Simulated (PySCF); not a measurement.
# C4H4BrCl (SMILES C=C/C(Br)=C\Cl) at 6 levels

Aim: a comparison of 6 runs (HF/3-21G, PBE0/cc-pVDZ, B3LYP/6-31G*, PBE0/def2-SVP, TPSSh/6-31G**, MP2/6-31G) of C4H4BrCl. Input form: a Python script.

The calculation is run with PySCF 2.14.0.

### 1 Starting point

C4H4BrCl: 10 atoms, total charge 0, spin state singlet. SMILES: `C=C/C(Br)=C\Cl`. The coordinates come from a GFN2-xTB relaxation. This is one conformer, not always the lowest.

Bond lengths: C1–C2 1.328 Å, C2–C3 1.444 Å, C3–Br4 1.907 Å, C3–C5 1.336 Å, C5–Cl6 1.715 Å, C1–H7 1.078 Å, C1–H8 1.076 Å, C2–H9 1.082 Å, C5–H10 1.079 Å. Some angles: C1–C2–C3 125.7°, C2–C3–Br4 118.0°, C2–C3–C5 126.4°, Br4–C3–C5 115.7°, C3–C5–Cl6 123.3°, C1–C2–H9 120.6°, C3–C2–H9 113.7°, C2–C1–H7 122.2°, C2–C1–H8 121.2°, C3–C5–H10 122.7°.

### 2 Energy and forces at HF/3-21G (run 1)

calc.py

```python
# C=C/C(Br)=C\Cl
import pyscf.grad
from pyscf import gto, scf

system = gto.M(
    atom='''
C     -0.660686    -3.265333     1.161180
C     -0.122001    -0.814869     1.163769
C      0.119261     0.765528    -1.047853
Br    -0.366569    -0.760369    -4.276223
C      0.656340     3.232830    -1.073950
Cl     1.160519     4.970754     1.613883
H     -0.969845    -4.307763    -0.561475
H     -0.808708    -4.311372     2.897838
H      0.179694     0.182944     2.922216
H      0.812015     4.307668    -2.799365
''',
    charge=0,
    verbose=4,
    max_memory=1860,
    spin=0,
    unit='bohr',
    basis='3-21g',
)

calc0 = scf.RHF(system)
calc0.conv_tol = 1e-10
calc0.kernel()
if not calc0.converged:
    calc0 = calc0.newton().run(calc0.mo_coeff, calc0.mo_occ)

e_final = calc0.e_tot
print('Final energy', e_final)
grad = calc0.Gradients().kernel()
calc0.analyze()
```

On the command line:

```bash
$ OMP_NUM_THREADS=1 python calc.py
```

What it wrote:

```text
PySCF version 2.14.0

[... 91 lines left out ...]
MO #2   energy= -104.11959662701   occ= 2
[... 10 lines left out ...]
MO #13  energy= -7.98062342999674  occ= 2
[... 10 lines left out ...]
MO #24  energy= -1.19976708130973  occ= 2
[... 10 lines left out ...]
MO #35  energy= -0.493592934025158 occ= 2
[... 10 lines left out ...]
MO #46  energy= 0.316533266358562  occ= 0
[... 10 lines left out ...]
MO #57  energy= 0.8339920120483    occ= 0
[... 10 lines left out ...]
MO #68  energy= 1.22390159554804   occ= 0
[... 10 lines left out ...]
MO #79  energy= 2.17076261427556   occ= 0
[... 92 lines left out ...]
Dipole moment(X, Y, Z, Debye): -0.21853, -1.00038, -0.02087
```

It took 6.9 s on 1 thread of Intel Xeon at 2.70GHz, shared host; peak memory 0.16 GiB.

### 3 Energy and gradient at PBE0/cc-pVDZ (run 2)

input.py

```python
# C=C/C(Br)=C\Cl
from pyscf import gto, dft

mol = gto.Mole()
mol.atom = [
    ('C', (-0.349620, -1.727940, 0.614470)),
    ('C', (-0.064560, -0.431210, 0.615840)),
    ('C', (0.063110, 0.405100, -0.554500)),
    ('Br', (-0.193980, -0.402370, -2.262880)),
    ('C', (0.347320, 1.710740, -0.568310)),
    ('Cl', (0.614120, 2.630410, 0.854030)),
    ('H', (-0.513220, -2.279570, -0.297120)),
    ('H', (-0.427950, -2.281480, 1.533470)),
    ('H', (0.095090, 0.096810, 1.546370)),
    ('H', (0.429700, 2.279520, -1.481360)),
]
mol.verbose = 3
mol.spin = 0
mol.basis = 'cc-pvdz'
mol.max_memory = 1860
mol.build()

myscf = dft.RKS(mol)
myscf.xc = 'pbe0'
myscf.grids.level = 5
myscf.conv_tol = 1e-10
myscf.kernel()
if not myscf.converged:
    myscf = myscf.newton().run(myscf.mo_coeff, myscf.mo_occ)

e_tot = myscf.e_tot
print('Final energy', e_tot)
grad = myscf.nuc_grad_method().kernel()
myscf.analyze()
```

On the command line:

```bash
$ OMP_NUM_THREADS=1 python input.py
```

What it wrote:

```text
converged SCF energy = -3188.49300173318
[... 10 lines left out ...]
MO #1   energy= -483.295517220036  occ= 2
[... 14 lines left out ...]
MO #16  energy= -6.61573360478384  occ= 2
[... 14 lines left out ...]
MO #31  energy= -0.499326900806974 occ= 2
[... 14 lines left out ...]
MO #46  energy= 0.118908421709651  occ= 0
[... 14 lines left out ...]
MO #61  energy= 0.509359982585798  occ= 0
[... 14 lines left out ...]
MO #76  energy= 0.742651852515959  occ= 0
[... 14 lines left out ...]
MO #91  energy= 1.17736332578916   occ= 0
[... 14 lines left out ...]
MO #106 energy= 1.78966827010517   occ= 0
[... 14 lines left out ...]
MO #121 energy= 3.0731955244827    occ= 0
[... 11 lines left out ...]
Dipole moment(X, Y, Z, Debye): -0.07057, -0.40737,  0.38085
```

Wall time 1.7 min (1 thread of Intel Xeon at 2.70GHz, shared host); peak memory 1.3 GiB.

Runs 3 to 5 aren't shown in full; the table further down has their settings and results.

### 4 Energy and gradient at MP2/6-31G (run 6)

calc.py

```python
import pyscf.grad
from pyscf import gto, mp

molecule = gto.M(
    atom='''
C     -0.349620    -1.727940     0.614470
C     -0.064560    -0.431210     0.615840
C      0.063110     0.405100    -0.554500
Br    -0.193980    -0.402370    -2.262880
C      0.347320     1.710740    -0.568310
Cl     0.614120     2.630410     0.854030
H     -0.513220    -2.279570    -0.297120
H     -0.427950    -2.281480     1.533470
H      0.095090     0.096810     1.546370
H      0.429700     2.279520    -1.481360
''',
    max_memory=1860,
    verbose=4,
    basis='6-31g',
)

mf = molecule.RHF()
mf.conv_tol = 1e-10
mf.kernel()
if not mf.converged:
    mf = mf.newton().run(mf.mo_coeff, mf.mo_occ)

pt = mp.MP2(mf, frozen=18).run()
e_final = pt.e_tot
print('E(%s) = %.9f' % ('MP2', e_final))
grad = pt.Gradients().kernel()
dip = mf.dip_moment()
pop, q = mf.mulliken_pop()
```

On the command line:

```bash
$ OMP_NUM_THREADS=1 python calc.py
```

What it wrote:

```text
PySCF version 2.14.0

[... 68 lines left out ...]
converged SCF energy = -3185.19499494336
[... 17 lines left out ...]
Dipole moment(X, Y, Z, Debye): -0.16534, -0.83204,  0.32877
[... 95 lines left out ...]
charge of    9H =      0.25967
```

Wall time 29 s (1 thread of Intel Xeon at 2.70GHz, shared host); peak memory 0.67 GiB.

### 5 The series

```
run                                level  integration grid  Cartesian functions   energy (Eh)  dipole moment (D) of the reference  HOMO energy (eV)  LUMO energy (eV)  wall time
  1                             HF/3-21G                 –                   no  -3170.235640                                1.02             -9.11              2.44      6.9 s
  2                         PBE0/cc-pVDZ                 5                   no  -3188.493002                                0.56             -6.84             -1.38    1.7 min
  3   B3LYP/6-31G* (Cartesian functions)                 5                  yes  -3188.864946                                0.66             -6.52             -1.39       84 s
  4                        PBE0/def2-SVP                 5                   no  -3187.936745                                0.48             -6.84             -1.40    1.8 min
  5  TPSSh/6-31G** (spherical functions)                 5                   no  -3188.760896                                0.68             -6.19             -1.69      2 min
  6                            MP2/6-31G                 –                   no  -3185.761590                                0.91             -9.15              2.33       29 s
```

### 6 Results

```
                                           quantity           value
                                run 6: total energy  -3185.76159 Eh
        run 6: dipole moment (Hartree–Fock density)          0.91 D
         run 6: HOMO energy (Hartree–Fock orbitals)        -9.15 eV
         run 6: LUMO energy (Hartree–Fock orbitals)         2.33 eV
       run 6: HOMO–LUMO gap (Hartree–Fock orbitals)        11.48 eV
run 6: correlation energy (18 core orbitals frozen)      -566.6 mEh
                    run 6: largest force on an atom      2.826 eV/Å
```

Over runs 1, 2, 3, 4, 5 the dipole moment (its size) runs from 0.48 D (PBE0/def2-SVP) to 1.02 D (HF/3-21G). The two ends differ in method and basis. Over runs 1, 2, 3, 4, 5 the HOMO–LUMO gap runs from 4.50 eV (TPSSh/6-31G**) to 11.55 eV (HF/3-21G). Totals of different functionals can't be ranked against each other. All runs together took 7.4 min, the longest 2 min.
